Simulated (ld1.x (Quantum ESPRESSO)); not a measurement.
# A PAW potential for Er, from input to tests

Aim: build the potential from the settings below, then test how well it stands in for the atom: other configurations, scattering, ghost states and the plane-wave cutoff that it needs.

The numbers are computed with ld1.x (Quantum ESPRESSO) 7.5 (LDA (PW92), scalar-relativistic, spin-unpolarised reference atom).

### 1 Settings

The settings as typed:

- element: erbium (Er, Z = 68)
- type: PAW
- frozen core: [Kr] 4d10
- valence charge: 22
- reference configuration: 4f12 5s2 5p6 5d0 6s1.5 6p0.5
- partial waves: 5s (bound): rcut 1.60, rcutus 1.80 bohr; 6s (bound): rcut 1.60, rcutus 1.80 bohr; 5p (bound): rcut 2.00, rcutus 2.20 bohr; 6p (bound): rcut 2.00, rcutus 2.20 bohr; 5d (bound, empty): rcut 2.65, rcutus 3.00 bohr; 5d channel at 3.25 Ry: rcut 2.65, rcutus 3.00 bohr; 4f (bound): rcut 1.05, rcutus 1.45 bohr; 4f channel at 0.95 Ry: rcut 1.05, rcutus 1.45 bohr
- local potential: all-electron potential smoothed inside 2.80 bohr (lloc = -1)
- core correction: a·sin(br)/r model core inside 0.75 bohr
- augmentation charge: PSQ, inside the norm-conserving radii

An earlier all-electron run gives the scale for the radii.

All-electron outer shells of the reference configuration (LDA (PW92), scalar-relativistic, ld1.x):

| shell | level (eV) | outermost node (bohr) | outermost maximum (bohr) |
| --- | --- | --- | --- |
| 4p | -314.71 | 0.27 | 0.49 |
| 4d | -165.98 | 0.25 | 0.51 |
| 5s | -52.83 | 0.60 | 1.11 |
| 5p | -27.33 | 0.65 | 1.28 |
| 6s | -4.45 | 1.51 | 3.26 |
| 4f | -4.14 | – | 0.51 |
| 5d | -1.65 | 0.73 | 2.08 |
| 6p | -1.55 | 1.86 | 4.62 |

### 2 The generation run

Input file Er.in:

```
 &input
   title='Er', zed=68., rel=1, dft='PW', iswitch=3,
   config='[Xe] 4f12 5d0 6s1.5 6p0.5',
   nld=4, rlderiv=3.25, eminld=-6.0, emaxld=5.0, deld=0.02
 /
 &inputp
   pseudotype=3, lpaw=.true., tm=.true., lloc=-1, rcloc=2.80,
   nlcc=.true., rcore=0.75,
   which_augfun='PSQ', rmatch_augfun_nc=.true.,
   file_pseudopw='Er.UPF', file_wfcaegen='ae.wfc', file_wfcncgen='nc.wfc', file_beta='beta', file_chi='chi', file_wfcusgen='us.wfc'
 /
8
5S  1  0   2.00   0.00  1.60  1.80  0.0
6S  2  0   1.50   0.00  1.60  1.80  0.0
5P  2  1   6.00   0.00  2.00  2.20  0.0
6P  3  1   0.50   0.00  2.00  2.20  0.0
5D  3  2   0.00   0.00  2.65  3.00  0.0
5D  3  2   0.00   3.25  2.65  3.00  0.0
4F  4  3  12.00   0.00  1.05  1.45  0.0
4F  4  3   0.00   0.95  1.05  1.45  0.0
 &test
   configts(1)='4f12 5s2 5p6 5d0 6s1.5 6p0.5'
 /
```

The run is started by

```
$ ld1.x < Er.in > Er.out
```

The output, Er.out (without the banner and most projector matrices):

```text
     Program LD1 v.7.5
     --------------------------- All-electron run ----------------------------

     Er
     scalar relativistic calculation

     atomic number is 68.00
     dft =PW   lsd =0 sic =0 latt =0  beta=0.20 tr2=1.0E-14
     Exchange-correlation= PW
                           (   1   4   0   0   0   0   0)
     mesh =1267 r(mesh) = 100.03222 a.u. xmin = -7.00 dx = 0.01250
     1 Ry =  13.60569312 eV, c = 137.03599908

     n l     nl                  e(Ry)          e(Ha)          e(eV)
     1 0     1S 1( 2.00)     -4213.4011     -2106.7005    -57326.2417
     2 0     2S 1( 2.00)      -707.9633      -353.9816     -9632.3310
     2 1     2P 1( 6.00)      -626.4111      -313.2056     -8522.7578
     3 0     3S 1( 2.00)      -158.6302       -79.3151     -2158.2738
     3 1     3P 1( 6.00)      -133.8260       -66.9130     -1820.7961
     4 0     4S 1( 2.00)       -31.2923       -15.6461      -425.7533
     4 1     4P 1( 6.00)       -23.1307       -11.5654      -314.7096
     3 2     3D 1(10.00)      -102.7237       -51.3618     -1397.6270
     5 0     5S 1( 2.00)        -3.8833        -1.9416       -52.8345
     5 1     5P 1( 6.00)        -2.0089        -1.0044       -27.3322
     4 2     4D 1(10.00)       -12.1994        -6.0997      -165.9819
     4 3     4F 1(12.00)        -0.3045        -0.1523        -4.1431
     5 2     5D 1( 0.00)        -0.1211        -0.0605        -1.6470
     6 0     6S 1( 1.50)        -0.3273        -0.1636        -4.4530
     6 1     6P 1( 0.50)        -0.1140        -0.0570        -1.5506

     final scf error:  5.5E-15 reached in  36 iterations

     Etot =  -26156.113503 Ry,  -13078.056752 Ha, -355872.053615 eV

     Ekin =   28354.416396 Ry,   14177.208198 Ha,  385781.488169 eV
     Encl =  -64208.133882 Ry,  -32104.066941 Ha, -873596.165592 eV
     Eh   =   10236.278415 Ry,    5118.139208 Ha,  139271.662840 eV
     Exc  =    -538.674433 Ry,    -269.337217 Ha,   -7329.039031 eV

     normalization and overlap integrals

     s(1S/1S) =  1.000000  <r> =   0.0204  <r2> =    0.0006  r(max) =   0.0128
     s(2S/2S) =  1.000000  <r> =   0.0865  <r2> =    0.0088  r(max) =   0.0728
     s(2P/2P) =  1.000000  <r> =   0.0767  <r2> =    0.0072  r(max) =   0.0596
     s(3S/3S) =  1.000000  <r> =   0.2256  <r2> =    0.0581  r(max) =   0.2081
     s(3P/3P) =  1.000000  <r> =   0.2247  <r2> =    0.0585  r(max) =   0.2030
     s(4S/4S) =  1.000000  <r> =   0.5084  <r2> =    0.2919  r(max) =   0.4750
     s(4P/4P) =  1.000000  <r> =   0.5394  <r2> =    0.3312  r(max) =   0.4931
     s(3D/3D) =  1.000000  <r> =   0.2039  <r2> =    0.0488  r(max) =   0.1662
     s(5S/5S) =  1.000000  <r> =   1.2524  <r2> =    1.7692  r(max) =   1.1113
     s(5P/5P) =  1.000000  <r> =   1.4972  <r2> =    2.5613  r(max) =   1.2751
     s(4D/4D) =  1.000000  <r> =   0.5840  <r2> =    0.3963  r(max) =   0.5120
     s(4F/4F) =  1.000001  <r> =   0.8306  <r2> =    0.9673  r(max) =   0.5056
     s(5D/5D) =  1.000000  <r> =   3.3376  <r2> =   14.3708  r(max) =   2.0761
     s(6S/6S) =  1.000000  <r> =   3.9066  <r2> =   17.4258  r(max) =   3.2560
     s(6P/6P) =  1.000000  <r> =   5.6797  <r2> =   37.2529  r(max) =   4.6205

     ------------------------ End of All-electron run ------------------------

     --------------------- Generating PAW atomic setup --------------------

      Generating local potential from pseudized AE potential:
      Matching radius rcloc =   2.8000

      Local pseudo, rcloc= 2.802 Estimated cut-off energy=     3.11 Ry

      Computing core charge for nlcc:

       r > 0.75 : true rho core
       r < 0.75 : rho core = a sin(br)/r    a=  48.87  b=   3.50

      Integrated core pseudo-charge :  14.08
      Wfc-us  5S rcutus= 1.787  Estimated cut-off energy=    16.66 Ry
      Wfc-us  6S rcutus= 1.787  Estimated cut-off energy=    31.99 Ry
      Wfc-us  5P rcutus= 2.183  Estimated cut-off energy=    17.60 Ry
      Wfc-us  6P rcutus= 2.183  Estimated cut-off energy=    31.50 Ry
      Wfc-us  5D rcutus= 3.021  Estimated cut-off energy=    12.42 Ry
      Wfc-us  5D rcutus= 3.021  Estimated cut-off energy=    13.28 Ry
      Wfc-us  4F rcutus= 1.463  Estimated cut-off energy=    74.56 Ry
      Wfc-us  4F rcutus= 1.463  Estimated cut-off energy=   121.90 Ry

     Required augmentation: PSQ   radius:    3.000000

     Q pseudized with Bessel functions
     Expected ecutrho=     497.3184 due to l1=  3   l2=  3

     Estimated PAW energy = -869.518981 Ryd

     The PAW screened D coefficients
    -0.18816     0.10417     0.00000     0.00000     0.00000     0.00000
     0.00000     0.00000
     0.10417     0.00008     0.00000     0.00000     0.00000     0.00000
     0.00000     0.00000
     0.00000     0.00000    -1.49799    -0.28032     0.00000     0.00000
     0.00000     0.00000
     0.00000     0.00000    -0.28032    -0.13110     0.00000     0.00000
     0.00000     0.00000
     0.00000     0.00000     0.00000     0.00000    -0.18062     0.02775
     0.00000     0.00000
     0.00000     0.00000     0.00000     0.00000     0.02775     0.44842
     0.00000     0.00000
     0.00000     0.00000     0.00000     0.00000     0.00000     0.00000
    -3.27629    -2.56631
     0.00000     0.00000     0.00000     0.00000     0.00000     0.00000
    -2.56631    -4.03618

     The PAW descreened D coefficients (US)
    -3.49659    -1.05104     0.00000     0.00000     0.00000     0.00000
     0.00000     0.00000
    -1.05104    -0.32180     0.00000     0.00000     0.00000     0.00000
     0.00000     0.00000
     0.00000     0.00000    -1.12100     1.25691     0.00000     0.00000
     0.00000     0.00000
     0.00000     0.00000     1.25691    -0.39191     0.00000     0.00000
     0.00000     0.00000
     0.00000     0.00000     0.00000     0.00000     5.75159     0.75040
     0.00000     0.00000
     0.00000     0.00000     0.00000     0.00000     0.75040     2.08456
     0.00000     0.00000
     0.00000     0.00000     0.00000     0.00000     0.00000     0.00000
     0.25098    -0.49877
     0.00000     0.00000     0.00000     0.00000     0.00000     0.00000
    -0.49877    -2.89493

     ------------------- End of pseudopotential generation -------------------

     [... the all-electron block is printed once more ...]


     Computing logarithmic derivative in   3.23575
     Computing logarithmic derivative in   3.23575
     Computing the partial wave expansion
     R is outside the sphere for l=    0 j= 0.00
     R is outside the sphere for l=    0 j= 0.00
     R is outside the sphere for l=    1 j= 0.00
     R is outside the sphere for l=    1 j= 0.00
     R is outside the sphere for l=    2 j= 0.00
     R is outside the sphere for l=    2 j= 0.00
     R is outside the sphere for l=    3 j= 0.00
     R is outside the sphere for l=    3 j= 0.00

     ---------------------- Testing the pseudopotential ----------------------

     Er
     scalar relativistic calculation

     atomic number is 68.00   valence charge is 22.00
     dft = SLA  PW   NOGX NOGC   lsd =0 sic =0 latt =0  beta=0.20 tr2=1.0E-14
     mesh =1267 r(mesh) = 100.03222 xmin = -7.00 dx = 0.01250

     n l     nl             e AE (Ry)        e PS (Ry)    De AE-PS (Ry)
     4 3     4F   1(12.00)       -0.30451       -0.30465        0.00014
     1 0     5S   1( 2.00)       -3.88327       -3.88337        0.00011
     2 1     5P   1( 6.00)       -2.00888       -2.00898        0.00010
     3 2     5D   1( 0.00)       -0.12105       -0.12110        0.00005
     2 0     6S   1( 1.50)       -0.32729       -0.32733        0.00004
     3 1     6P   1( 0.50)       -0.11396       -0.11399        0.00002

     eps = 2.6E-15  iter = 11

     Etot =  -26156.113503 Ry,  -13078.056752 Ha, -355872.053615 eV
     Etotps =  -869.518993 Ry,    -434.759496 Ha,  -11830.408580 eV

     Ekin =     718.305728 Ry,     359.152864 Ha,    9773.047301 eV
     Encl =   -1421.527652 Ry,    -710.763826 Ha,  -19340.868995 eV
     Ehrt =     372.377123 Ry,     186.188562 Ha,    5066.448864 eV
     Ecxc =    -538.674192 Ry,    -269.337096 Ha,   -7329.035750 eV
     (Ecc =     -38.023800 Ry,     -19.011900 Ha,    -517.340148 eV)

     ---------------------- End of pseudopotential test ----------------------
```

It took 3 s on 1 thread of Neoverse-N1, shared host. This counts the later configuration tests of the new file too.

All-electron and pseudo partial waves u(r) = r·R(r), from the program's wave files:

| r (bohr) | 5d AE | 5d PS | 4f AE | 4f PS |
| --- | --- | --- | --- | --- |
| 0.150 | 0.1281 | 0.0007 | 0.2738 | 0.0017 |
| 0.300 | -0.1056 | 0.0058 | 0.8486 | 0.0246 |
| 0.450 | -0.2090 | 0.0189 | 1.1008 | 0.1028 |
| 0.600 | -0.1279 | 0.0426 | 1.0885 | 0.2477 |
| 0.750 | 0.0188 | 0.0781 | 0.9735 | 0.4237 |
| 0.900 | 0.1641 | 0.1249 | 0.8369 | 0.5647 |
| 1.050 | 0.2848 | 0.1810 | 0.7087 | 0.6184 |
| 1.200 | 0.3770 | 0.2430 | 0.5974 | 0.5834 |
| 1.350 | 0.4438 | 0.3070 | 0.5041 | 0.5040 |
| 1.500 | 0.4901 | 0.3686 | 0.4267 | 0.4267 |
| 1.650 | 0.5202 | 0.4237 | 0.3629 | 0.3629 |
| 1.800 | 0.5382 | 0.4692 | 0.3101 | 0.3101 |
| 1.950 | 0.5470 | 0.5032 | 0.2663 | 0.2663 |
| 2.100 | 0.5491 | 0.5250 | 0.2297 | 0.2297 |
| 2.250 | 0.5461 | 0.5354 | 0.1992 | 0.1992 |
| 2.400 | 0.5394 | 0.5363 | 0.1734 | 0.1734 |
| 2.550 | 0.5302 | 0.5301 | 0.1516 | 0.1516 |
| 2.700 | 0.5191 | 0.5195 | 0.1330 | 0.1330 |
| 2.850 | 0.5067 | 0.5069 | 0.1172 | 0.1172 |
| 3.000 | 0.4935 | 0.4935 | 0.1036 | 0.1036 |
| 3.150 | 0.4797 | 0.4797 | 0.0918 | 0.0918 |
| 3.300 | 0.4655 | 0.4655 | 0.0816 | 0.0816 |
| 3.450 | 0.4511 | 0.4511 | 0.0728 | 0.0728 |
| 3.600 | 0.4366 | 0.4366 | 0.0650 | 0.0650 |
| 3.750 | 0.4221 | 0.4221 | 0.0582 | 0.0582 |
| 3.900 | 0.4077 | 0.4077 | 0.0522 | 0.0522 |

[end of part 1 of 2]
